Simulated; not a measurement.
# Ta2Al3: from a guess to a relaxed structure, part 4 of 4

The task: take a trial cell of Ta2Al3 to zero force and stress.

DFT PBE, scalar-relativistic, plane waves, PAW. The steps go on from the part before.

## (5) Changing settings: xc lda, ecutwfc left out

The input, input.yaml:

```yaml
crystal:
  lattice:
    - [4.9094972227, 0.0, 0.0]
    - [-2.4547486114, 4.2517493147, 0.0]
    - [0.0, 0.0, 4.6355761134]
  atoms:
    - { symbol: Ta, position: [0.3333333333, 0.6666666667, 0.0] }
    - { symbol: Ta, position: [0.6666666667, 0.3333333333, 0.0] }
    - { symbol: Al, position: [0.3442029383, 0.3442029383, 0.5] }
    - { symbol: Al, position: [0.6557970617, 0.0, 0.5] }
    - { symbol: Al, position: [0.0, 0.6557970617, 0.5] }
kpoints:
  mp_grid: { grid: [12, 12, 8] }
hamiltonian:
  xc: lda
scf:
  occupations: { method: gaussian, width: 0.1 }
output:
  forces: true
  eigenvalues: true
  stress: true
relax:
  adjacent_minimum: "off"
  f_tol: 0.01
  max_steps: 80
  cell: { stress_tol: 0.05 }
```

Run with:

```bash
> dft run input.yaml --threads 1 --pin off --max-ram 2560MiB --backend cpu --events-out ev --progress --plain --runs-dir out
```

What it wrote:

```text
Warning: RAYON_NUM_THREADS=1 ignored (pool sized by the plan → 1); use --threads N
Engine: dft, aarch64-unknown-linux-gnu
Pseudopotentials: kind: paw
Pseudopotential: Ta, paw, valence charge 13, recommended cutoff 420 eV (normal), Ta.paw
Pseudopotential: Al, paw, valence charge 3, recommended cutoff 420 eV (normal), Al.paw
Functional definition: SPW92
  exchange = slater_x
  correlation = pw_c
Crystal: 5 atoms, lattice volume = 96.763 Å³
Basis set: ecut = 420 eV, 1905 PW (Γ)
Bands: 23, of which v1, the nominal top of the filled ones, is band 18 counted from 1 (17 counted from 0)
Symmetry: 12 space group operations
Space group: P-62m (ITA 189), of the structure as read, at distance tolerance 4.6e-5 Å
k-points: 95 of 1152 (time reversal used)
Non-local potential: Ta, projectors of the file, l = 0: 3, l = 1: 2, l = 2: 2, l = 3: 1
Non-local potential: Al, projectors of the file, l = 0: 2, l = 1: 2, l = 2: 1
PAW form: soft (Blöchl's): semilocal exchange-correlation on the pseudo side does not see the compensation charge
PAW frozen core: Ta, regenerated for the run's functional, and the local potential with it (the file was generated under x = pbe(κ = 0.804, μ = 0.2195149727645171), c = pbe(β = 0.06672455060314922))
PAW frozen core: Al, regenerated for the run's functional, and the local potential with it (the file was generated under x = pbe(κ = 0.804, μ = 0.2195149727645171), c = pbe(β = 0.06672455060314922))
PAW one-centre angular grid: Ta, 590 points (default); XC on 64 Gauss nodes
PAW one-centre angular grid: Al, 110 points (default); XC on 64 Gauss nodes
Initial density: superposition of atomic densities (neutral atoms: chi_scale 0, normalization atom), corrected by the library's trained network
Initial wavefunctions: pseudopotential atomic-orbital guess
Functional: x = slater, c = lda
SCF iter   1: F=—  HF=-20902.079026 eV  |F-HF|=—  |Δ(HF+E_count)|=         —  Δρ=6.66e-3  dr2=9.81e-2  ethr=1.77e-3  ⟨swp⟩=5.8  Hψ=10878  notcnv=0
preconditioner: auto → Kerker (q_TF=auto, 2.303 Å⁻¹)  [metal: Δε(μ)=0.006 eV  Ē_g=4.632 eV  σ=0.100 eV  W_gap=0.03  n_scr=20 (ndim 8)  ℏωp=16.5 eV  f_vac=0.000  D(μ)=3.67/eV (n_scr^D=26)]
SCF iter   2: F=—  HF=-20902.065021 eV  |F-HF|=—  |Δ(HF+E_count)|=   1.40e-2  Δρ=3.79e-3  dr2=3.06e-2  ethr=2.80e-4  ⟨swp⟩=1.0  Hψ=2951  notcnv=0
SCF iter   3: F=—  HF=-20902.058180 eV  |F-HF|=—  |Δ(HF+E_count)|=   6.84e-3  Δρ=6.50e-4  dr2=7.88e-4  ethr=8.73e-5  ⟨swp⟩=2.0  Hψ=2671  notcnv=0
SCF iter   4: F=—  HF=-20902.058013 eV  |F-HF|=—  |Δ(HF+E_count)|=   1.66e-4  Δρ=1.64e-4  dr2=5.78e-5  ethr=2.25e-6  ⟨swp⟩=2.0  Hψ=2859  notcnv=0
SCF iter   5: F=—  HF=-20902.058012 eV  |F-HF|=—  |Δ(HF+E_count)|=   1.15e-6  Δρ=4.23e-5  dr2=4.03e-6  ethr=1.65e-7  ⟨swp⟩=2.3  Hψ=2810  notcnv=0
SCF iter   6: F=—  HF=-20902.058012 eV  |F-HF|=—  |Δ(HF+E_count)|=   3.97e-7  Δρ=1.05e-5  dr2=1.64e-7  ethr=1.15e-8  ⟨swp⟩=2.0  Hψ=2758  notcnv=0
SCF iter   7: F=-20902.058012 eV  HF=-20902.058012 eV  |F-HF|=8.37e-11  |Δ(HF+E_count)|=  7.79e-10  Δρ=2.23e-6  dr2=5.63e-9  ethr=2.86e-10  ⟨swp⟩=8.1  Hψ=9188  notcnv=0
SCF 1 converged in 7 iterations: F = -20902.058012 eV  dr2 = 5.63e-9
relax step   1: F+E_penalty+E_count = -20902.05801194 eV  Δ(F+E_penalty+E_count) = +0.000e0 eV  max|allowed force component| = 1.670e-1 eV/Å  Δτ_max = 0.0000 Å  P = -6.235 GPa  Ω = 96.763 Å³  (7 SCF iters, dr2 threshold 1.00e-7 eV, accepted)
Crystal: 5 atoms, lattice volume = 84.853 Å³
Basis set: ecut = 420 eV, 1665 PW (Γ)
Initial density: handed on by an earlier stage of this run
Initial wavefunctions: those handed on with the density
iter 1 solved again at ethr=4.29e-4 eV; its pass at ethr=3.10e-3 eV (dr2=1.50e-1 eV) is discarded
SCF iter   1: F=—  HF=-20902.037267 eV  |F-HF|=—  |Δ(HF+E_count)|=         —  Δρ=7.51e-3  dr2=1.43e-1  ethr=4.29e-4  ⟨swp⟩=1.0  Hψ=13074  notcnv=0
preconditioner: auto → Kerker (q_TF=auto, 2.354 Å⁻¹)  [metal: Δε(μ)=0.003 eV  Ē_g=5.088 eV  σ=0.100 eV  W_gap=0.02  n_scr=20 (ndim 8)  ℏωp=17.6 eV  f_vac=0.000  D(μ)=3.60/eV (n_scr^D=26)]
SCF iter   2: F=—  HF=-20902.013059 eV  |F-HF|=—  |Δ(HF+E_count)|=   2.42e-2  Δρ=4.36e-3  dr2=4.95e-2  ethr=4.08e-4  ⟨swp⟩=1.0  Hψ=2185  notcnv=0
SCF iter   3: F=—  HF=-20901.999443 eV  |F-HF|=—  |Δ(HF+E_count)|=   1.36e-2  Δρ=8.35e-4  dr2=1.03e-3  ethr=1.41e-4  ⟨swp⟩=2.0  Hψ=2855  notcnv=0
SCF iter   4: F=—  HF=-20901.999290 eV  |F-HF|=—  |Δ(HF+E_count)|=   1.53e-4  Δρ=1.97e-4  dr2=7.71e-5  ethr=2.96e-6  ⟨swp⟩=2.1  Hψ=2986  notcnv=0
SCF iter   5: F=—  HF=-20901.999284 eV  |F-HF|=—  |Δ(HF+E_count)|=   6.39e-6  Δρ=5.46e-5  dr2=4.82e-6  ethr=2.20e-7  ⟨swp⟩=2.3  Hψ=2794  notcnv=0
SCF iter   6: F=-20901.999283 eV  HF=-20901.999283 eV  |F-HF|=1.46e-8  |Δ(HF+E_count)|=   8.82e-7  Δρ=8.41e-6  dr2=5.48e-8  ethr=1.43e-9  ⟨swp⟩=7.4  Hψ=10578  notcnv=0
SCF 2 converged in 6 iterations: F = -20901.999283 eV  dr2 = 5.48e-8
relax step   2: F+E_penalty+E_count = -20901.99928315 eV  Δ(F+E_penalty+E_count) = +5.873e-2 eV  max|allowed force component| = 2.929e-1 eV/Å  Δτ_max = 0.0220 Å  P = +9.511 GPa  Ω = 84.853 Å³  energy of the carried Pulay correction = +3.792e-3 eV  (6 SCF iters, dr2 threshold 5.00e-7 eV, rejected (line search))
Crystal: 5 atoms, lattice volume = 91.513 Å³
Basis set: ecut = 420 eV, 1743 PW (Γ)
iter 1 solved again at ethr=1.95e-4 eV; its pass at ethr=3.10e-3 eV (dr2=6.84e-2 eV) is discarded
SCF iter   1: F=—  HF=-20902.190016 eV  |F-HF|=—  |Δ(HF+E_count)|=         —  Δρ=4.70e-3  dr2=6.55e-2  ethr=1.95e-4  ⟨swp⟩=1.0  Hψ=12931  notcnv=0
preconditioner: auto → Kerker (q_TF=auto, 2.324 Å⁻¹)  [metal: Δε(μ)=0.002 eV  Ē_g=4.863 eV  σ=0.100 eV  W_gap=0.01  n_scr=20 (ndim 8)  ℏωp=16.9 eV  f_vac=0.000  D(μ)=4.37/eV (n_scr^D=28)]
SCF iter   2: F=—  HF=-20902.179460 eV  |F-HF|=—  |Δ(HF+E_count)|=   1.06e-2  Δρ=2.71e-3  dr2=2.21e-2  ethr=1.87e-4  ⟨swp⟩=1.0  Hψ=2185  notcnv=0
SCF iter   3: F=—  HF=-20902.173633 eV  |F-HF|=—  |Δ(HF+E_count)|=   5.83e-3  Δρ=5.27e-4  dr2=4.92e-4  ethr=6.30e-5  ⟨swp⟩=2.0  Hψ=2843  notcnv=0
SCF iter   4: F=—  HF=-20902.173566 eV  |F-HF|=—  |Δ(HF+E_count)|=   6.70e-5  Δρ=1.35e-4  dr2=4.20e-5  ethr=1.40e-6  ⟨swp⟩=2.1  Hψ=2967  notcnv=0
SCF iter   5: F=—  HF=-20902.173563 eV  |F-HF|=—  |Δ(HF+E_count)|=   3.24e-6  Δρ=3.70e-5  dr2=2.50e-6  ethr=1.20e-7  ⟨swp⟩=2.2  Hψ=2768  notcnv=0
SCF iter   6: F=—  HF=-20902.173567 eV  |F-HF|=—  |Δ(HF+E_count)|=   4.40e-6  Δρ=5.97e-6  dr2=3.29e-8  ethr=7.15e-9  ⟨swp⟩=2.0  Hψ=2865  notcnv=0
SCF iter   7: F=—  HF=-20902.173567 eV  |F-HF|=—  |Δ(HF+E_count)|=   2.41e-9  Δρ=1.01e-6  dr2=8.92e-10  ethr=9.40e-11  ⟨swp⟩=2.1  Hψ=3145  notcnv=0
SCF iter   8: F=-20902.173567 eV  HF=-20902.173567 eV  |F-HF|=3.64e-12  |Δ(HF+E_count)|=  1.09e-10  Δρ=1.63e-7  dr2=2.10e-11  ethr=1.00e-12  ⟨swp⟩=6.0  Hψ=9684  notcnv=0
SCF 3 converged in 8 iterations: F = -20902.173567 eV  dr2 = 2.10e-11
relax step   3: F+E_penalty+E_count = -20902.17356715 eV  Δ(F+E_penalty+E_count) = -1.156e-1 eV  max|allowed force component| = 2.709e-3 eV/Å  Δτ_max = 0.0113 Å  P = -0.671 GPa  Ω = 91.513 Å³  energy of the carried Pulay correction = +1.612e-3 eV  (8 SCF iters, accepted)
Crystal: 5 atoms, lattice volume = 90.815 Å³
iter 1 solved again at ethr=1.40e-6 eV; its pass at ethr=3.10e-3 eV (dr2=4.89e-4 eV) is discarded
SCF iter   1: F=—  HF=-20902.175678 eV  |F-HF|=—  |Δ(HF+E_count)|=         —  Δρ=5.88e-4  dr2=5.84e-4  ethr=1.40e-6  ⟨swp⟩=2.0  Hψ=12061  notcnv=0
preconditioner: auto → Kerker (q_TF=auto, 2.327 Å⁻¹)  [metal: Δε(μ)=0.008 eV  Ē_g=4.874 eV  σ=0.100 eV  W_gap=0.04  n_scr=20 (ndim 8)  ℏωp=17.0 eV  f_vac=0.000  D(μ)=4.12/eV (n_scr^D=28)]
SCF iter   2: F=—  HF=-20902.175584 eV  |F-HF|=—  |Δ(HF+E_count)|=   9.43e-5  Δρ=3.19e-4  dr2=1.67e-4  ethr=1.40e-6  ⟨swp⟩=1.0  Hψ=2185  notcnv=0
SCF iter   3: F=—  HF=-20902.175540 eV  |F-HF|=—  |Δ(HF+E_count)|=   4.33e-5  Δρ=5.41e-5  dr2=4.59e-6  ethr=4.78e-7  ⟨swp⟩=2.0  Hψ=2695  notcnv=0
SCF iter   4: F=—  HF=-20902.175539 eV  |F-HF|=—  |Δ(HF+E_count)|=   8.47e-7  Δρ=1.51e-5  dr2=5.28e-7  ethr=1.31e-8  ⟨swp⟩=2.0  Hψ=2859  notcnv=0
iter 5 did not close the SCF: its close was put off for the readings that it lacked (scf_convergence_deferred on its scf_iter line)
SCF iter   5: F=-20902.175539 eV  HF=-20902.175539 eV  |F-HF|=8.92e-9  |Δ(HF+E_count)|=   6.78e-8  Δρ=3.91e-6  dr2=2.53e-8  ethr=1.51e-9  ⟨swp⟩=2.1  Hψ=2801  notcnv=0
SCF iter   6: F=-20902.175539 eV  HF=-20902.175539 eV  |F-HF|=3.86e-10  |Δ(HF+E_count)|=   5.18e-9  Δρ=7.30e-7  dr2=8.04e-10  ethr=7.24e-11  ⟨swp⟩=2.1  Hψ=6090  notcnv=0
SCF 4 converged in 6 iterations: F = -20902.175539 eV  dr2 = 8.04e-10
relax step   4: F+E_penalty+E_count = -20902.17553933 eV  Δ(F+E_penalty+E_count) = -1.972e-3 eV  max|allowed force component| = 9.143e-3 eV/Å  Δτ_max = 0.0029 Å  P = +0.091 GPa  Ω = 90.815 Å³  energy of the carried Pulay correction = +1.833e-3 eV  (6 SCF iters, dr2 threshold 5.00e-7 eV, accepted)
Crystal: 5 atoms, lattice volume = 90.820 Å³
iter 1 solved again at ethr=6.39e-8 eV; its pass at ethr=3.10e-3 eV (dr2=2.24e-5 eV) is discarded
SCF iter   1: F=—  HF=-20902.175661 eV  |F-HF|=—  |Δ(HF+E_count)|=         —  Δρ=1.49e-4  dr2=2.70e-5  ethr=6.39e-8  ⟨swp⟩=2.8  Hψ=12623  notcnv=0
preconditioner: auto → Kerker (q_TF=auto, 2.327 Å⁻¹)  [metal: Δε(μ)=0.007 eV  Ē_g=4.877 eV  σ=0.100 eV  W_gap=0.04  n_scr=20 (ndim 8)  ℏωp=17.0 eV  f_vac=0.000  D(μ)=4.14/eV (n_scr^D=28)]
SCF iter   2: F=—  HF=-20902.175655 eV  |F-HF|=—  |Δ(HF+E_count)|=   5.71e-6  Δρ=8.71e-5  dr2=9.82e-6  ethr=6.39e-8  ⟨swp⟩=1.0  Hψ=2185  notcnv=0
iter 3 did not close the SCF: its close was put off for the readings that it lacked (scf_convergence_deferred on its scf_iter line)
SCF iter   3: F=-20902.175652 eV  HF=-20902.175652 eV  |F-HF|=4.05e-8  |Δ(HF+E_count)|=   3.29e-6  Δρ=7.21e-6  dr2=7.26e-8  ethr=2.81e-8  ⟨swp⟩=2.1  Hψ=2918  notcnv=0
iter 4 did not close the SCF: its close was put off for the readings that it lacked (scf_convergence_deferred on its scf_iter line)
SCF iter   4: F=-20902.175652 eV  HF=-20902.175652 eV  |F-HF|=2.62e-10  |Δ(HF+E_count)|=   1.81e-8  Δρ=1.39e-6  dr2=1.69e-9  ethr=2.08e-10  ⟨swp⟩=2.0  Hψ=3079  notcnv=0
iter 5 did not close the SCF: its close was put off for the readings that it lacked (scf_convergence_deferred on its scf_iter line)
SCF iter   5: F=-20902.175652 eV  HF=-20902.175652 eV  |F-HF|=8.37e-11  |Δ(HF+E_count)|=  3.64e-11  Δρ=3.41e-7  dr2=2.34e-10  ethr=4.83e-12  ⟨swp⟩=1.7  Hψ=2704  notcnv=0
SCF iter   6: F=-20902.175652 eV  HF=-20902.175652 eV  |F-HF|=0.00e0  |Δ(HF+E_count)|=  4.37e-11  Δρ=8.48e-8  dr2=1.22e-11  ethr=1.00e-12  ⟨swp⟩=1.0  Hψ=4926  notcnv=0
SCF 5 converged in 6 iterations: F = -20902.175652 eV  dr2 = 1.22e-11
relax step   5: F+E_penalty+E_count = -20902.17565204 eV  Δ(F+E_penalty+E_count) = -1.127e-4 eV  max|allowed force component| = 4.061e-3 eV/Å  Δτ_max = 0.0006 Å  P = +0.041 GPa  Ω = 90.820 Å³  energy of the carried Pulay correction = +1.832e-3 eV  (6 SCF iters, dr2 threshold 1.88e-7 eV, accepted)
Crystal: 5 atoms, lattice volume = 90.829 Å³
iter 1 solved again at ethr=2.79e-8 eV; its pass at ethr=3.10e-3 eV (dr2=9.78e-6 eV) is discarded
SCF iter   1: F=—  HF=-20902.175674 eV  |F-HF|=—  |Δ(HF+E_count)|=         —  Δρ=9.24e-5  dr2=1.15e-5  ethr=2.79e-8  ⟨swp⟩=2.4  Hψ=12151  notcnv=0
preconditioner: auto → Kerker (q_TF=auto, 2.327 Å⁻¹)  [metal: Δε(μ)=0.008 eV  Ē_g=4.877 eV  σ=0.100 eV  W_gap=0.05  n_scr=20 (ndim 8)  ℏωp=17.0 eV  f_vac=0.000  D(μ)=4.14/eV (n_scr^D=28)]
SCF iter   2: F=—  HF=-20902.175671 eV  |F-HF|=—  |Δ(HF+E_count)|=   2.44e-6  Δρ=5.42e-5  dr2=4.19e-6  ethr=2.79e-8  ⟨swp⟩=1.0  Hψ=2185  notcnv=0
SCF iter   3: F=—  HF=-20902.175670 eV  |F-HF|=—  |Δ(HF+E_count)|=   1.44e-6  Δρ=4.96e-6  dr2=4.25e-8  ethr=1.20e-8  ⟨swp⟩=2.1  Hψ=2896  notcnv=0
iter 4 did not close the SCF: its close was put off for the readings that it lacked (scf_convergence_deferred on its scf_iter line)
SCF iter   4: F=-20902.175670 eV  HF=-20902.175670 eV  |F-HF|=3.64e-10  |Δ(HF+E_count)|=   1.46e-8  Δρ=1.19e-6  dr2=1.55e-9  ethr=1.21e-10  ⟨swp⟩=2.0  Hψ=3087  notcnv=0
iter 5 did not close the SCF: its close was put off for the readings that it lacked (scf_convergence_deferred on its scf_iter line)
SCF iter   5: F=-20902.175670 eV  HF=-20902.175670 eV  |F-HF|=9.82e-11  |Δ(HF+E_count)|=  1.38e-10  Δρ=3.27e-7  dr2=2.61e-10  ethr=4.43e-12  ⟨swp⟩=1.6  Hψ=2511  notcnv=0
SCF iter   6: F=-20902.175670 eV  HF=-20902.175670 eV  |F-HF|=3.64e-12  |Δ(HF+E_count)|=  4.73e-11  Δρ=7.27e-8  dr2=8.10e-12  ethr=1.00e-12  ⟨swp⟩=1.6  Hψ=5640  notcnv=0
SCF 6 converged in 6 iterations: F = -20902.175670 eV  dr2 = 8.10e-12
relax step   6: F+E_penalty+E_count = -20902.17566969 eV  Δ(F+E_penalty+E_count) = -1.765e-5 eV  max|allowed force component| = 1.840e-4 eV/Å  Δτ_max = 0.0004 Å  P = +0.000 GPa  Ω = 90.829 Å³  energy of the carried Pulay correction = +1.829e-3 eV  (6 SCF iters, dr2 threshold 3.05e-8 eV, accepted)
Initial wavefunctions: pseudopotential atomic-orbital guess (no wavefunctions were taken with the density)
iter 1 solved again at ethr=8.29e-8 eV; its pass at ethr=3.10e-3 eV (dr2=2.90e-5 eV) is discarded
SCF iter   1: F=—  HF=-20902.174426 eV  |F-HF|=—  |Δ(HF+E_count)|=         —  Δρ=4.89e-5  dr2=2.22e-7  ethr=8.29e-8  ⟨swp⟩=3.4  Hψ=17051  notcnv=0
SCF iter   2: F=—  HF=-20902.174430 eV  |F-HF|=—  |Δ(HF+E_count)|=   4.16e-6  Δρ=2.55e-5  dr2=5.77e-8  ethr=6.35e-10  ⟨swp⟩=2.0  Hψ=3022  notcnv=0
SCF iter   3: F=—  HF=-20902.174430 eV  |F-HF|=—  |Δ(HF+E_count)|=   1.39e-7  Δρ=8.27e-7  dr2=2.64e-10  ethr=1.65e-10  ⟨swp⟩=2.6  Hψ=3828  notcnv=0
iter 4 did not close the SCF: its close was put off for the readings that it lacked (scf_convergence_deferred on its scf_iter line)
SCF iter   4: F=-20902.174430 eV  HF=-20902.174430 eV  |F-HF|=3.64e-12  |Δ(HF+E_count)|=  1.06e-10  Δρ=1.49e-7  dr2=1.55e-11  ethr=1.00e-12  ⟨swp⟩=1.5  Hψ=2628  notcnv=0
iter 5 did not close the SCF: its close was put off for the readings that it lacked (scf_convergence_deferred on its scf_iter line)
SCF iter   5: F=-20902.174430 eV  HF=-20902.174430 eV  |F-HF|=3.64e-12  |Δ(HF+E_count)|=  3.64e-12  Δρ=1.98e-8  dr2=4.84e-13  ethr=1.00e-12  ⟨swp⟩=1.0  Hψ=2185  notcnv=0
iter 6 did not close the SCF: its close was put off for the readings that it lacked (scf_convergence_deferred on its scf_iter line)
SCF iter   6: F=-20902.174430 eV  HF=-20902.174430 eV  |F-HF|=2.18e-11  |Δ(HF+E_count)|=  1.09e-11  Δρ=4.70e-9  dr2=3.63e-14  ethr=1.00e-12  ⟨swp⟩=1.0  Hψ=2185  notcnv=0
iter 7 did not close the SCF: its close was put off for the readings that it lacked (scf_convergence_deferred on its scf_iter line)
SCF iter   7: F=-20902.174430 eV  HF=-20902.174430 eV  |F-HF|=3.64e-12  |Δ(HF+E_count)|=  2.18e-11  Δρ=1.96e-9  dr2=7.85e-15  ethr=1.00e-12  ⟨swp⟩=1.0  Hψ=2185  notcnv=0
SCF iter   8: F=-20902.174430 eV  HF=-20902.174430 eV  |F-HF|=7.28e-12  |Δ(HF+E_count)|=    0.00e0  Δρ=4.87e-10  dr2=2.30e-16  ethr=1.00e-12  ⟨swp⟩=1.6  Hψ=4971  notcnv=0
SCF 7 converged in 8 iterations: F = -20902.174430 eV  dr2 = 2.30e-16
relax step   7: F+E_penalty+E_count = -20902.17443032 eV  Δ(F+E_penalty+E_count) = +1.239e-3 eV  max|allowed force component| = 4.590e-5 eV/Å  Δτ_max = 0.0000 Å  P = -0.030 GPa  Ω = 90.829 Å³  stress off target by 3.19e-2 GPa  SCF on the basis re-selected at this cell (its energy is not comparable with the rows above)  (8 SCF iters)
basis re-selected at this cell: Δ(F+E_penalty+E_count) = +1.239e-3 eV, ΔP = -0.030 GPa vs the last step (what re-selecting the basis moved, of the pressure what is left beyond the Pulay correction that the steps carried, after the strain that the cell walked since its last selection, with what the two solves' SCF thresholds leave and, on support functions, any second-order correction that the steps lacked; it is no measure of the basis error at this ecutwfc). This SCF's stress stands 3.19e-2 GPa from its target on what of the cell is left free (relax.cell.stress_tol is 5.00e-2 GPa) and its largest allowed force component is 4.59e-5 eV/Å (relax.f_tol is 1.00e-2 eV/Å): within both
SCF converged after 8 iterations
Free energy (F): -20902.174430 eV
Harris-Foulkes:  -20902.174430 eV  (|F-HF|=7.28e-12)
Internal energy: -20902.153734 eV  (E = F + TS)
E sigma→0 (E₀):  -20902.164082 eV
Entropy (-TS):   -0.020697 eV (-4.139 meV/atom)
Fermi energy:    10.835267 eV
--- Per-component energies (eV) ---
  E_band       = -346.206057
  E_kinetic    = 804.052651
  E_local      = -2100.137263  (includes V_loc(G=0)·N_el)
  E_nonlocal   = 77.326710
  E_hartree    = 808.568021
  E_xc         = -551.395844
  E_vxc        = -495.551324  (∫ρ·V_xc dr)
  E_paw        = -17628.731758  (= ΣΔE_a)
  E_vpaw       = -249.033164  (= ΣTr[D̂ρ^β])
  E_aug_tail   = 0.000292  (compensation charges beyond the density's cutoff)
  E_ewald      = -2312.521497
  E_core_change = 0.684955  (= ΣΔE_core)
  E_smearing   = -0.020697  (= −TS)
  E_closure    = 0.000000  (closes the sum)
  Σ components = -20902.174430   (vs F -20902.174430, Δ=0.00e0)
--- Forces (eV/Å), atoms counted from 1 ---
  atom   1  Ta    -0.00000000     0.00000000    -0.00000000
  atom   2  Ta     0.00000000    -0.00000000     0.00000000
  atom   3  Al    -0.00002295    -0.00003975     0.00000000
  atom   4  Al     0.00004590     0.00000000    -0.00000000
  atom   5  Al    -0.00002295     0.00003975    -0.00000000
  max |Σ_I F_I| component: 2.22e-16 eV/Å
--- Stress (GPa, compression-positive) ---
       -0.031896      -0.000000       0.000000
       -0.000000      -0.031896       0.000000
        0.000000       0.000000      -0.025368
  P = ⅓ Tr σ = -0.0297 GPa (-0.297 kbar)
--- Band table (eV; the first three rows and the last of 95) ---
  k-point 0: bands = ["-56.1761", "-56.0619", "-22.9874", "-22.9874", "-22.9096", "-22.7144", "-22.2754", "-22.2754", "1.1836", "7.6965", "7.9400", "9.1788", "9.1788", "9.4714", "9.5405", "9.5405", "9.6249", "9.6249", "10.1114", "12.4055", "12.4055", "12.9073", "12.9073"]
  k-point 1: bands = ["-56.1761", "-56.0619", "-22.9872", "-22.9872", "-22.9111", "-22.7151", "-22.2754", "-22.2754", "1.3149", "7.5296", "7.8761", "8.8247", "8.8247", "9.1071", "9.3183", "9.3183", "10.2658", "10.2658", "10.7761", "12.0777", "12.0777", "13.1617", "13.1617"]
  k-point 2: bands = ["-56.1761", "-56.0619", "-22.9869", "-22.9869", "-22.9146", "-22.7168", "-22.2753", "-22.2753", "1.6853", "6.4975", "8.2979", "8.2979", "8.4031", "9.2281", "9.4374", "9.4374", "10.7519", "10.7519", "11.2319", "11.6042", "11.6042", "13.7815", "13.7815"]
  k-point 94: bands = ["-56.1193", "-56.1193", "-23.0735", "-22.8198", "-22.8198", "-22.6358", "-22.6358", "-22.1802", "4.7387", "4.7929", "4.7929", "7.7105", "7.7105", "8.4308", "10.3833", "10.9563", "11.0023", "11.0023", "11.1328", "11.1328", "13.0019", "13.0019", "13.8571"]
--- Relaxed structure (6 steps of the walk, 5 accepted, 1 SCFs on fresh bases) ---
  F+E_penalty+E_count = -20902.17443032 eV   max|allowed force component| = 4.590e-5 eV/Å   (the final SCF, on the basis selected at the relaxed cell)
  cell:  # Å, volume = 90.8289 Å³
    - [4.7908304585886325, 2.816974649547334e-11, 0.0]
    - [-2.395415229318712, 4.148980882347923, 0.0]
    - [0.0, 0.0, 4.5695306110153835]
  atoms:
    - { symbol: Ta, position: [0.33333333333333326, 0.6666666666666664, 0.0] }
    - { symbol: Ta, position: [0.6666666666666665, 0.33333333333333326, 0.0] }
    - { symbol: Al, position: [0.34109164519427815, 0.34109164519427815, 0.49999999999999994] }
    - { symbol: Al, position: [0.6589083548057217, 1.573962250324163e-19, 0.49999999999999994] }
    - { symbol: Al, position: [0.0, 0.6589083548057217, 0.49999999999999994] }
```

Run time: 2.5 min. Hardware: 1 thread of Arm Neoverse V1, shared host; peak memory 0.44 GiB.

```tsv
run	ending	energy change	pressure (GPa)	gap (eV)	force (eV/Å)	cycles	time
step 4	converged	-	0.0	0.00	0.00	-	87 s
variant	converged	not comparable	0.0	0.00	0.00	-	2.5 min
```

After a change of functional the difference of the totals has no physical meaning; the final volume goes from 96.46 to 90.83 Å³. Cost: 2.5 min against 87 s.

## (6) What came out

This closing draws on all 4 parts. Changes of volume or cell count from the first structure of part 1.

```
                              quantity                                                                       value
symmetry at the end (tolerance 0.05 Å)                                                 space group P-62m (No. 189)
                     conventional cell  a = 4.907 Å, b = 4.907 Å, c = 4.625 Å, α = 90.00°, β = 90.00°, γ = 120.00°
                                volume                                                               19.29 Å³/atom
              energy over the elements                                                               +0.31 eV/atom
                       gap on the mesh                                                                none (metal)
```

The symmetry goes from space group P321 (No. 150) to space group P-62m (No. 189), and the volume per atom grows by 35.2 % from the first guess. With a positive formation energy it can't be a ground state. No finished test with a distortion of lower symmetry is shown, so the end may be a saddle point. Spin-orbit coupling is left out for Ta. Where forces pass 15 eV/Å atoms stand far too close, the PAW spheres overlap strongly and those numbers are rough.
